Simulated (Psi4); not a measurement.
# AlHBrO (SMILES [OH][Al][Br]): UB3LYP/def2-SVPD, part 2 of 2

Psi4 1.11. Earlier steps stand in the parts before.

### 3 The distorted shape: energy and forces at UB3LYP/def2-SVPD

albrho.inp

```
memory 1600 MB

molecule {
  0 2
  O     -0.970390     0.955617    -0.756401
  Al    -0.653190     0.182417     0.717699
  Br     1.740900    -1.539700     0.836000
  H     -1.719190     1.533817    -0.899501
  symmetry c1
  no_reorient
  no_com
}

set reference uks
set puream true
set e_convergence 1e-09
set d_convergence 1e-08
set scf_type pk
set dft_radial_points 99
set dft_spherical_points 590
set maxiter 200

energy_value, wavefunction = gradient("b3lyp/def2-SVPD", return_wfn=True)
print_variables()
```

Launch:

```console
$ psi4 albrho.inp albrho.out -n 1
```

albrho.out:

```text
Psi4 1.11 release

gradient() will perform analytic gradient computation.

   => Loading Basis Set <=

    Name: DEF2-SVPD
    Role: ORBITAL
    Keyword: BASIS

         ---------------------------------------------------------
                                   SCF
                              UKS Reference
                        1 Threads,   1525 MiB Core
         ---------------------------------------------------------

  ==> Geometry <==

    Molecular point group: c1
    Full point group: C1

    Geometry (in Angstrom), charge = 0, multiplicity = 2:

       Center              X                  Y                   Z               Mass
    ------------   -----------------  -----------------  -----------------  -----------------
         O           -0.970390000000     0.955617000000    -0.756401000000    15.994914619570
         AL          -0.653190000000     0.182417000000     0.717699000000    26.981538530000
         BR           1.740900000000    -1.539700000000     0.836000000000    78.918337600000
         H           -1.719190000000     1.533817000000    -0.899501000000     1.007825032230

  Running in c1 symmetry.

  Rotational constants: A =      0.68968  B =      0.03191  C =      0.03050 [cm^-1]
  Rotational constants: A =  20675.93768  B =    956.65461  C =    914.35450 [MHz]
  Nuclear repulsion =  162.051323650500279

  Charge       = 0
  Multiplicity = 2
  Electrons    = 57
  Nalpha       = 29
  Nbeta        = 28

  ==> Algorithm <==

  SCF Algorithm Type is PK.
  DIIS enabled.
  MOM disabled.
  Fractional occupation disabled.
  Guess Type is SAD.
  Energy threshold   = 1.00e-09
  Density threshold  = 1.00e-08
  Integral threshold = 1.00e-12

  ==> Primary Basis <==

  Basis Set: DEF2-SVPD
    Blend: DEF2-SVPD
    Number of shells: 38
    Number of basis functions: 96
    Number of Cartesian functions: 104
    Spherical Harmonics?: true
    Max angular momentum: 2

  ==> DFT Potential <==

   => LibXC <=

    Version 7.1.2

   => Composite Functional: B3LYP <=

    B3LYP Hyb-GGA Exchange-Correlation Functional

    Deriv               =              1
    GGA                 =           TRUE
    Meta                =          FALSE

    Exchange Hybrid     =           TRUE
    MP2 Hybrid          =          FALSE

   => Exchange Functionals <=

    0.0800   Slater exchange
    0.7200         Becke 88

   => Exact (HF) Exchange <=

    0.2000               HF

   => Correlation Functionals <=

    0.1900   Vosko, Wilk & Nusair (VWN5_RPA)
    0.8100   Lee, Yang & Parr

   => LibXC Density Thresholds  <==

    XC_HYB_GGA_XC_B3LYP:  1.00E-15

   => Molecular Quadrature <=

    Radial Scheme          =       TREUTLER
    Pruning Scheme         =           NONE
    Nuclear Scheme         =       TREUTLER

    Blocking Scheme        =         OCTREE
    BS radius alpha        =              1
    Pruning alpha          =              1
    Radial Points          =             99
    Spherical Points       =            590
    Total Points           =         225383
    Total Blocks           =           1746
    Max Points             =            256
    Max Functions          =             90
    Weights Tolerance      =       1.00E-15

  ==> Integral Setup <==

  Using in-core PK algorithm.
   Calculation information:
      Number of atoms:                   4
      Number of AO shells:              38
      Number of primitives:             74
      Number of atomic orbitals:       104
      Number of basis functions:        96

      Integral cutoff                 1.00e-12
      Number of threads:                 1

  Performing in-core PK
  Using 21682992 doubles for integral storage.
  We computed 230923 shell quartets total.
  Whereas there are 274911 unique shell quartets.

  ==> DiskJK: Disk-Based J/K Matrices <==

    J tasked:                  Yes
    K tasked:                  Yes
    wK tasked:                  No
    Memory [MiB]:              677
    Schwarz Cutoff:          1E-12

  Cached 100.0% of DFT collocation blocks in 0.456 [GiB].

  Minimum eigenvalue in the overlap matrix is 4.1453701268E-04.
  Reciprocal condition number of the overlap matrix is 7.2480414218E-05.
    Using symmetric orthogonalization.

  ==> Pre-Iterations <==

  SCF Guess: Superposition of Atomic Densities via on-the-fly atomic UHF (no occupation information).

   -------------------------
    Irrep   Nso     Nmo
   -------------------------
     A         96      96
   -------------------------
    Total      96      96
   -------------------------

  ==> Iterations <==

                        Total Energy        Delta E     RMS |[F,P]|

   @UKS iter SAD: -2889.96987988438013   -2.88997e+03   0.00000e+00
   @UKS iter   1: -2891.41075134245466   -1.44087e+00   1.70491e-02 DIIS/ADIIS
   @UKS iter   2: -2888.55009836131876    2.86065e+00   2.77280e-02 DIIS/ADIIS
   @UKS iter   3: -2891.96101133554021   -3.41091e+00   3.82669e-03 DIIS/ADIIS
   @UKS iter   4: -2892.02567404342699   -6.46627e-02   2.39962e-03 DIIS/ADIIS
   @UKS iter   5: -2892.06398811394138   -3.83141e-02   1.10946e-03 DIIS/ADIIS
   @UKS iter   6: -2892.06819249796399   -4.20438e-03   3.58539e-04 DIIS/ADIIS
   @UKS iter   7: -2892.06924908507563   -1.05659e-03   8.13966e-05 DIIS
   @UKS iter   8: -2892.06931919702674   -7.01120e-05   2.55763e-05 DIIS
   @UKS iter   9: -2892.06933131123060   -1.21142e-05   6.27310e-06 DIIS
   @UKS iter  10: -2892.06933265366115   -1.34243e-06   2.25510e-06 DIIS
   @UKS iter  11: -2892.06933280394151   -1.50280e-07   9.09129e-07 DIIS
   @UKS iter  12: -2892.06933283463559   -3.06941e-08   4.17912e-07 DIIS
   @UKS iter  13: -2892.06933283789886   -3.26327e-09   1.34704e-07 DIIS
   @UKS iter  14: -2892.06933283826811   -3.69255e-10   4.50771e-08 DIIS
   @UKS iter  15: -2892.06933283832495   -5.68434e-11   1.19773e-08 DIIS
   @UKS iter  16: -2892.06933283832768   -2.72848e-12   4.74612e-09 DIIS
  Energy and wave function converged.

  ==> Post-Iterations <==

   Electrons on quadrature grid:
      Nalpha   =   28.9999996936 ; deviation = -3.064e-07
      Nbeta    =   27.9999997049 ; deviation = -2.951e-07
      Ntotal   =   56.9999993985 ; deviation = -6.015e-07

   @Spin Contamination Metric:   7.935292774E-03
   @S^2 Expected:                7.500000000E-01
   @S^2 Observed:                7.579352928E-01
   @S   Expected:                5.000000000E-01
   @S   Observed:                5.000000000E-01

    Orbital Energies [Eh]
    ---------------------

    Alpha Occupied:

       1A   -482.765062     2A    -62.444585     3A    -56.277321
       4A    -56.273825     5A    -56.273769     6A    -56.118719
       7A    -19.173560     8A     -8.661097     9A     -6.493094
      10A     -6.482570    11A     -6.482358    12A     -4.213701
      13A     -2.770360    14A     -2.769583    15A     -2.766139
      16A     -2.606951    17A     -2.604364    18A     -2.604194
      19A     -2.596315    20A     -2.596312    21A     -1.008987
      22A     -0.726188    23A     -0.550190    24A     -0.406611
      25A     -0.372881    26A     -0.337058    27A     -0.270526
      28A     -0.270215    29A     -0.257320

    Alpha Virtual:

      30A     -0.079326    31A     -0.050759    32A     -0.026596
      33A      0.018935    34A      0.045658    35A      0.060833
      36A      0.071236    37A      0.075348    38A      0.081130
      39A      0.089638    40A      0.093025    41A      0.093878
      42A      0.117664    43A      0.149850    44A      0.150930
      45A      0.162484    46A      0.200517    47A      0.203666
      48A      0.219471    49A      0.228450    50A      0.229102
      51A      0.251350    52A      0.261084    53A      0.268145
      54A      0.286069    55A      0.352502    56A      0.359685
      57A      0.366611    58A      0.408708    59A      0.430669
      60A      0.435924    61A      0.445970    62A      0.473209
      63A      0.501915    64A      0.587030    65A      0.603831
      66A      0.634365    67A      0.638082    68A      0.737469
      69A      0.748309    70A      0.752375    71A      0.756253
      72A      0.765908    73A      0.777604    74A      0.785781
      75A      0.791227    76A      0.819953    77A      0.852454
      78A      1.001373    79A      1.049264    80A      1.167071
      81A      1.329894    82A      1.624913    83A      1.692420
      84A      1.743720    85A      1.952153    86A      2.275669
      87A      2.785222    88A      2.864089    89A      2.981197
      90A      3.096886    91A      3.573688    92A      3.574961
      93A      3.583069    94A      3.594230    95A      3.602291
      96A      3.823571

    Beta Occupied:

       1A   -482.764076     2A    -62.444062     3A    -56.275278
       4A    -56.273435     5A    -56.273355     6A    -56.116044
       7A    -19.170951     8A     -8.659635     9A     -6.489171
      10A     -6.481892    11A     -6.481636    12A     -4.209540
      13A     -2.767504    14A     -2.765864    15A     -2.762464
      16A     -2.604175    17A     -2.602194    18A     -2.601999
      19A     -2.595897    20A     -2.595895    21A     -1.003021
      22A     -0.711751    23A     -0.546265    24A     -0.393255
      25A     -0.370914    26A     -0.310414    27A     -0.265921
      28A     -0.264676

    Beta Virtual:

      29A     -0.173547    30A     -0.058414    31A     -0.035283
      32A     -0.019273    33A      0.024534    34A      0.050320
      35A      0.063166    36A      0.073985    37A      0.077900
      38A      0.082729    39A      0.092317    40A      0.094132
      41A      0.096643    42A      0.119014    43A      0.152377
      44A      0.154044    45A      0.164826    46A      0.202021
      47A      0.210517    48A      0.221387    49A      0.232393
      50A      0.239765    51A      0.257979    52A      0.265362
      53A      0.271228    54A      0.290207    55A      0.355387
      56A      0.362293    57A      0.371103    58A      0.412575
      59A      0.440614    60A      0.452901    61A      0.459216
      62A      0.484531    63A      0.506359    64A      0.596322
      65A      0.610124    66A      0.638917    67A      0.644500
      68A      0.743311    69A      0.752889    70A      0.758617
      71A      0.759812    72A      0.769873    73A      0.790995
      74A      0.794680    75A      0.799907    76A      0.826013
      77A      0.865747    78A      1.011207    79A      1.051282
      80A      1.169296    81A      1.333834    82A      1.627093
      83A      1.696706    84A      1.743507    85A      1.953892
      86A      2.276921    87A      2.791553    88A      2.870064
      89A      2.982200    90A      3.103840    91A      3.575087
      92A      3.576439    93A      3.589751    94A      3.601606
      95A      3.610188    96A      3.825623

    Final Occupation by Irrep:
              A
    DOCC [    28 ]
    SOCC [     1 ]
    NA   [    29 ]
    NB   [    28 ]

  @UKS Final Energy: -2892.06933283832768

   => Energetics <=

    Nuclear Repulsion Energy =            162.0513236505002794
    One-Electron Energy =               -4346.8489480735479447
    Two-Electron Energy =                1388.4207447753597080
    DFT Exchange-Correlation Energy =     -95.6924531906398954
    Empirical Dispersion Energy =           0.0000000000000000
    VV10 Nonlocal Energy =                  0.0000000000000000
    Total Energy =                      -2892.0693328383276821

  UHF NO Occupations:
  HONO-2 :   27  A 1.9998261
  HONO-1 :   28  A 1.9964081
  HONO-0 :   29  A 1.0000000
  LUNO+0 :   30  A 0.0035919
  LUNO+1 :   31  A 0.0001739
  LUNO+2 :   32  A 0.0000860
  LUNO+3 :   33  A 0.0000777

Computation Completed

Properties will be evaluated at   0.000000,   0.000000,   0.000000 [a0]

Properties computed using the SCF density matrix

 Multipole Moments:

 ------------------------------------------------------------------------------------
     Multipole            Electronic (a.u.)      Nuclear  (a.u.)        Total (a.u.)
 ------------------------------------------------------------------------------------

 L = 1.  Multiply by 2.5417464519 to convert [e a0] to [Debye]
 Dipole X            :        -83.0008468           81.1783258           -1.8225210
 Dipole Y            :         81.2049503          -80.0097305            1.1952199
 Dipole Z            :        -59.5701913           59.7897592            0.2195679
 Magnitude           :                                                    2.1905121

 ------------------------------------------------------------------------------------

	total time  =         14 seconds =       0.23 minutes

         ------------------------------------------------------------
                                   SCF GRAD
         ------------------------------------------------------------

  ==> Geometry <==

    Molecular point group: c1
    Full point group: C1

    Geometry (in Angstrom), charge = 0, multiplicity = 2:

       Center              X                  Y                   Z               Mass
    ------------   -----------------  -----------------  -----------------  -----------------
         O           -0.970390000000     0.955617000000    -0.756401000000    15.994914619570
         AL          -0.653190000000     0.182417000000     0.717699000000    26.981538530000
         BR           1.740900000000    -1.539700000000     0.836000000000    78.918337600000
         H           -1.719190000000     1.533817000000    -0.899501000000     1.007825032230

  Nuclear repulsion =  162.051323650500279

  ==> Basis Set <==

  Basis Set: DEF2-SVPD
    Blend: DEF2-SVPD
    Number of shells: 38
    Number of basis functions: 96
    Number of Cartesian functions: 104
    Spherical Harmonics?: true
    Max angular momentum: 2

  ==> DirectJKGrad: Integral-Direct SCF Gradients <==

    Gradient:                    1
    J tasked:                  Yes
    K tasked:                  Yes
    wK tasked:                  No
    Integrals threads:           1
    Schwarz Cutoff:          1E-12

  ==> DFT Potential <==

   => LibXC <=

    Version 7.1.2

   => Composite Functional: B3LYP <=

    B3LYP Hyb-GGA Exchange-Correlation Functional

    Deriv               =              1
    GGA                 =           TRUE
    Meta                =          FALSE

    Exchange Hybrid     =           TRUE
    MP2 Hybrid          =          FALSE

   => Exchange Functionals <=

    0.0800   Slater exchange
    0.7200         Becke 88

   => Exact (HF) Exchange <=

    0.2000               HF

   => Correlation Functionals <=

    0.1900   Vosko, Wilk & Nusair (VWN5_RPA)
    0.8100   Lee, Yang & Parr

   => LibXC Density Thresholds  <==

    XC_HYB_GGA_XC_B3LYP:  1.00E-15

   => Molecular Quadrature <=

    Radial Scheme          =       TREUTLER
    Pruning Scheme         =           NONE
    Nuclear Scheme         =       TREUTLER

    Blocking Scheme        =         OCTREE
    BS radius alpha        =              1
    Pruning alpha          =              1
    Radial Points          =             99
    Spherical Points       =            590
    Total Points           =         225383
    Total Blocks           =           1746
    Max Points             =            256
    Max Functions          =             90
    Weights Tolerance      =       1.00E-15

  -Total Gradient:
     Atom            X                  Y                   Z
    ------   -----------------  -----------------  -----------------
       1        0.000516309822    -0.002274444472     0.005118111845
       2       -0.034035341846     0.028060646397    -0.011257422334
       3        0.028914554783    -0.020631850920     0.000981801383
       4        0.004590341656    -0.005148231976     0.005167648725

	total time  =          5 seconds =       0.08 minutes

  Variable Map:
  ----------------------------------------------------------------------------
  "CURRENT ENERGY"              =>   -2892.069332838328
  "CURRENT REFERENCE ENERGY"    =>   -2892.069332838328
  "DD SOLVATION ENERGY"         =>       0.000000000000
  "DFT FUNCTIONAL TOTAL ENERGY" =>   -2892.069332838328
  "DFT TOTAL ENERGY"            =>   -2892.069332838328
  "DFT VV10 ENERGY"             =>       0.000000000000
  "DFT XC ENERGY"               =>     -95.692453190640
  "GRID ELECTRONS ALPHA"        =>      28.999999693585
  "GRID ELECTRONS BETA"         =>      27.999999704897
  "GRID ELECTRONS TOTAL"        =>      56.999999398481
  "NUCLEAR REPULSION ENERGY"    =>     162.051323650500
  "ONE-ELECTRON ENERGY"         =>   -4346.848948073548
  "PCM POLARIZATION ENERGY"     =>       0.000000000000
  "PE ENERGY"                   =>       0.000000000000
  "SCF ITERATION ENERGY"        =>   -2892.069332838328
  "SCF ITERATIONS"              =>      16.000000000000
  "SCF TOTAL ENERGY"            =>   -2892.069332838328
  "TWO-ELECTRON ENERGY"         =>    1388.420744775360
  "XC GRID RADIAL POINTS"       =>      99.000000000000
  "XC GRID SPHERICAL POINTS"    =>     590.000000000000
  "XC GRID TOTAL POINTS"        =>  225383.000000000000

  Array Variable Map:
  ----------------------------------------------------------------------------
  "CURRENT DIPOLE"              =>      -1.822520981002 ... 0.219567886274 1 by 3
  "CURRENT GRADIENT"            =>       0.000516309822 ... 0.005167648725 4 by 3
  "DFT TOTAL GRADIENT"          =>       0.000516309822 ... 0.005167648725 4 by 3
  "SCF DIPOLE"                  =>      -1.822520981002 ... 0.219567886274 1 by 3
  "SCF TOTAL ENERGIES"          =>   -2889.969879884380 ... -2892.069332838328 1 by 17
  "SCF TOTAL GRADIENT"          =>       0.000516309822 ... 0.005167648725 4 by 3

    Psi4 run time: 0:00:19.08
```

Wall time 20 s (1 thread of Intel Xeon Platinum 8488C (Sapphire Rapids), shared host); peak memory 0.86 GiB.

### 4 Outcome

The summary covers parts 1 to 2.

At UB3LYP/def2-SVPD:

| quantity | value |
| --- | --- |
| first shape: total energy | -2892.10618 Eh |
| first shape: dipole moment | 2.69 D |
| first shape: HOMO energy (highest over α and β) | -6.11 eV |
| first shape: LUMO energy (lowest over α and β) | -3.42 eV |
| first shape: ⟨S²⟩ | 0.752 |
| distorted shape: total energy | -2892.06933 Eh |
| distorted shape: dipole moment | 5.57 D |
| distorted shape: HOMO energy (highest over α and β) | -7.00 eV |
| distorted shape: LUMO energy (lowest over α and β) | -4.72 eV |
| distorted shape: ⟨S²⟩ | 0.758 |
| distorted shape: largest force on an atom | 2.341 eV/Å |
| energy change with the Al2–Br3 bond stretched from 2.270 to 2.951 Å | 1.003 eV |

What this shows: With the Al2–Br3 bond stretched from 2.270 to 2.951 Å the energy rises by 1.00 eV (97 kJ/mol). The first shape isn't relaxed at this level, so the change isn't measured from a minimum.
